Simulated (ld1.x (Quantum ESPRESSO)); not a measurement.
**Pseudopotential generation for Tb: RRKJ, PBEsol**

Aim: build the potential from the settings below, then test how well it stands in for the atom: other configurations, scattering, ghost states and the plane-wave cutoff that it needs.

Program: ld1.x (Quantum ESPRESSO) 7.5. Reference atom: PBEsol, scalar-relativistic, spherical and spin-unpolarised. All values are calculated.

### 1 Starting point

Typed settings, in words:

| Property | Result |
| --- | --- |
| element | terbium (Tb, Z = 65) |
| type | norm-conserving RRKJ (Kleinman–Bylander form) |
| frozen core | [Xe] |
| valence charge | 11 |
| reference configuration | 4f9 5d0 6s1 6p0 (charge +1) |
| partial waves | 6p (bound, empty): rc 3.55 bohr; 5d (bound, empty): rc 3.60 bohr; 4f (bound): rc 1.25 bohr; 6s (bound): rc 2.80 bohr |
| local potential | the s channel |
| core correction | not asked for |

The outer shells as boxes (Hund's rule for the drawing; the calculation is spin-unpolarised):

```
[Xe] core
4f [↑↓][↑↓][↑ ][↑ ][↑ ][↑ ][↑ ]
5d [  ][  ][  ][  ][  ]
6s [↑ ]
6p [  ][  ][  ]
```

### 2 The generation run

Input file Tb.in:

```
 &input
   title='Tb', zed=65., rel=1, dft='PBESOL', iswitch=3,
   config='[Xe] 4f9 5d0 6s1 6p0',
   nld=4, rlderiv=3.90, eminld=-3.0, emaxld=5.0, deld=0.02
 /
 &inputp
   pseudotype=2, tm=.false., rho0=0.001, lloc=0,
   nlcc=.false.,
   file_pseudopw='Tb.UPF', file_wfcaegen='ae.wfc', file_wfcncgen='nc.wfc', file_beta='beta', file_chi='chi'
 /
4
6P  2  1   0.00   0.00  3.55  3.55  0.0
5D  3  2   0.00   0.00  3.60  3.60  0.0
4F  4  3   9.00   0.00  1.25  1.25  0.0
6S  1  0   1.00   0.00  2.80  2.80  0.0
 &test
   configts(1)='4f9 5d0 6s1 6p0'
 /
```

On the command line:

```sh
$ ld1.x < Tb.in > Tb.out
```

What the program wrote to Tb.out (without the banner and most projector matrices):

```text
     Program LD1 v.7.5
     --------------------------- All-electron run ----------------------------

     Tb
     scalar relativistic calculation

     atomic number is 65.00
     dft =PBESOL   lsd =0 sic =0 latt =0  beta=0.20 tr2=1.0E-14
     Exchange-correlation= PBESOL
                           (   1   4  10   8   0   0   0)
     mesh =1263 r(mesh) =  99.54529 a.u. xmin = -7.00 dx = 0.01250
     1 Ry =  13.60569312 eV, c = 137.03599908

     n l     nl                  e(Ry)          e(Ha)          e(eV)
     1 0     1S 1( 2.00)     -3810.7047     -1905.3524    -51847.2789
     2 0     2S 1( 2.00)      -632.1038      -316.0519     -8600.2108
     2 1     2P 1( 6.00)      -561.7755      -280.8878     -7643.3451
     3 0     3S 1( 2.00)      -140.5412       -70.2706     -1912.1604
     3 1     3P 1( 6.00)      -118.8568       -59.4284     -1617.1287
     4 0     4S 1( 2.00)       -28.1888       -14.0944      -383.5279
     4 1     4P 1( 6.00)       -21.0500       -10.5250      -286.3995
     3 2     3D 1(10.00)       -90.5994       -45.2997     -1232.6682
     5 0     5S 1( 2.00)        -3.9655        -1.9828       -53.9538
     5 1     5P 1( 6.00)        -2.2983        -1.1491       -31.2700
     4 2     4D 1(10.00)       -11.2564        -5.6282      -153.1506
     4 3     4F 1( 9.00)        -0.6934        -0.3467        -9.4344
     5 2     5D 1( 0.00)        -0.5124        -0.2562        -6.9718
     6 0     6S 1( 1.00)        -0.6417        -0.3208        -8.7302
     6 1     6P 1( 0.00)        -0.3940        -0.1970        -5.3608

     final scf error:  4.3E-15 reached in  34 iterations

     Etot =  -23409.575763 Ry,  -11704.787881 Ha, -318503.503968 eV

     Ekin =   25196.103507 Ry,   12598.051754 Ha,  342810.452216 eV
     Encl =  -57190.621173 Ry,  -28595.310586 Ha, -778118.041190 eV
     Eh   =    9088.518872 Ry,    4544.259436 Ha,  123655.598718 eV
     Exc  =    -503.576970 Ry,    -251.788485 Ha,   -6851.513712 eV

     normalization and overlap integrals

     s(1S/1S) =  1.000000  <r> =   0.0215  <r2> =    0.0006  r(max) =   0.0136
     s(2S/2S) =  1.000000  <r> =   0.0915  <r2> =    0.0099  r(max) =   0.0772
     s(2P/2P) =  1.000000  <r> =   0.0809  <r2> =    0.0080  r(max) =   0.0632
     s(3S/3S) =  1.000000  <r> =   0.2395  <r2> =    0.0655  r(max) =   0.2205
     s(3P/3P) =  1.000000  <r> =   0.2382  <r2> =    0.0657  r(max) =   0.2150
     s(4S/4S) =  1.000000  <r> =   0.5416  <r2> =    0.3311  r(max) =   0.5031
     s(4P/4P) =  1.000000  <r> =   0.5738  <r2> =    0.3747  r(max) =   0.5289
     s(3D/3D) =  1.000000  <r> =   0.2166  <r2> =    0.0551  r(max) =   0.1761
     s(5S/5S) =  1.000000  <r> =   1.3261  <r2> =    1.9808  r(max) =   1.1772
     s(5P/5P) =  1.000000  <r> =   1.5688  <r2> =    2.8028  r(max) =   1.3507
     s(4D/4D) =  1.000000  <r> =   0.6240  <r2> =    0.4522  r(max) =   0.5491
     s(4F/4F) =  1.000000  <r> =   0.9021  <r2> =    1.1228  r(max) =   0.5561
     s(5D/5D) =  1.000000  <r> =   2.7891  <r2> =    9.3929  r(max) =   2.0150
     s(6S/6S) =  1.000000  <r> =   3.7510  <r2> =   15.8319  r(max) =   3.2809
     s(6P/6P) =  1.000000  <r> =   4.8445  <r2> =   26.4333  r(max) =   4.2127

     ------------------------ End of All-electron run ------------------------

     --------------------- Generating NC pseudopotential ---------------------

      Generating local pot.: lloc=0, matching radius rcloc =   2.8000

      Wfc   6P  rcut= 3.581  Estimated cut-off energy=       13.28 Ry
      This function has    0 nodes for 0 < r <    3.581

      Wfc   5D  rcut= 3.581  Estimated cut-off energy=       18.30 Ry
      This function has    0 nodes for 0 < r <    3.581

      Wfc   4F  rcut= 1.253  Estimated cut-off energy=      188.90 Ry
      This function has    0 nodes for 0 < r <    1.253

     ------------------- End of pseudopotential generation -------------------

     [... the all-electron block is printed once more ...]


     Computing logarithmic derivative in   3.88406
     Message from routine run_pseudo:
     Warning: convergence not achieved
     Computing logarithmic derivative in   3.88406
     Computing the partial wave expansion
       no projector for channel:   0
     R is outside the sphere for l=    1 j= 0.00
     R is outside the sphere for l=    2 j= 0.00
     R is outside the sphere for l=    3 j= 0.00

     ---------------------- Testing the pseudopotential ----------------------

     Tb
     scalar relativistic calculation

     atomic number is 65.00   valence charge is 11.00
     dft =PBESOL   lsd =0 sic =0 latt =0  beta=0.20 tr2=1.0E-14
     mesh =1263 r(mesh) =  99.54529 xmin = -7.00 dx = 0.01250

     n l     nl             e AE (Ry)        e PS (Ry)    De AE-PS (Ry)
     4 3     4F   1( 9.00)       -0.69342       -0.69342        0.00000
     3 2     5D   1( 0.00)       -0.51242       -0.51242        0.00000
     1 0     6S   1( 1.00)       -0.64166       -0.64166        0.00000
     2 1     6P   1( 0.00)       -0.39401       -0.39401        0.00000

     eps = 1.3E-10  iter =201

     Etot =  -23409.575763 Ry,  -11704.787881 Ha, -318503.503968 eV
     Etotps =   -86.489405 Ry,     -43.244703 Ha,   -1176.748306 eV

     Ekin =     230.953181 Ry,     115.476590 Ha,    3142.278106 eV
     Encl =    -151.028396 Ry,     -75.514198 Ha,   -2054.846011 eV
     Ehrt =      84.036484 Ry,      42.018242 Ha,    1143.374615 eV
     Ecxc =     -14.705049 Ry,      -7.352525 Ha,    -200.072389 eV
     Epseu=    -235.745625 Ry,    -117.872812 Ha,   -3207.482627 eV

     ---------------------- End of pseudopotential test ----------------------
```

Wall time 5.5 s (1 thread of Neoverse-V2, shared host). This counts the later configuration tests of the new file too.

Partial waves on a coarse radial grid (AE all-electron, PS pseudo):

| r (bohr) | 6p AE | 6p PS |
| --- | --- | --- |
| 0.180 | -0.0895 | 0.0016 |
| 0.360 | 0.1003 | 0.0063 |
| 0.540 | 0.1041 | 0.0140 |
| 0.720 | -0.0372 | 0.0248 |
| 0.900 | -0.1631 | 0.0384 |
| 1.080 | -0.2260 | 0.0548 |
| 1.260 | -0.2303 | 0.0742 |
| 1.440 | -0.1928 | 0.0965 |
| 1.620 | -0.1300 | 0.1219 |
| 1.800 | -0.0543 | 0.1505 |
| 1.980 | 0.0256 | 0.1821 |
| 2.160 | 0.1043 | 0.2167 |
| 2.340 | 0.1782 | 0.2536 |
| 2.520 | 0.2455 | 0.2921 |
| 2.700 | 0.3052 | 0.3312 |
| 2.880 | 0.3569 | 0.3696 |
| 3.060 | 0.4009 | 0.4058 |
| 3.240 | 0.4372 | 0.4385 |
| 3.420 | 0.4663 | 0.4664 |
| 3.600 | 0.4886 | 0.4886 |
| 3.780 | 0.5045 | 0.5045 |
| 3.960 | 0.5145 | 0.5145 |
| 4.140 | 0.5192 | 0.5192 |
| 4.320 | 0.5191 | 0.5191 |
| 4.500 | 0.5149 | 0.5149 |
| 4.680 | 0.5071 | 0.5071 |

[end of part 1 of 2]
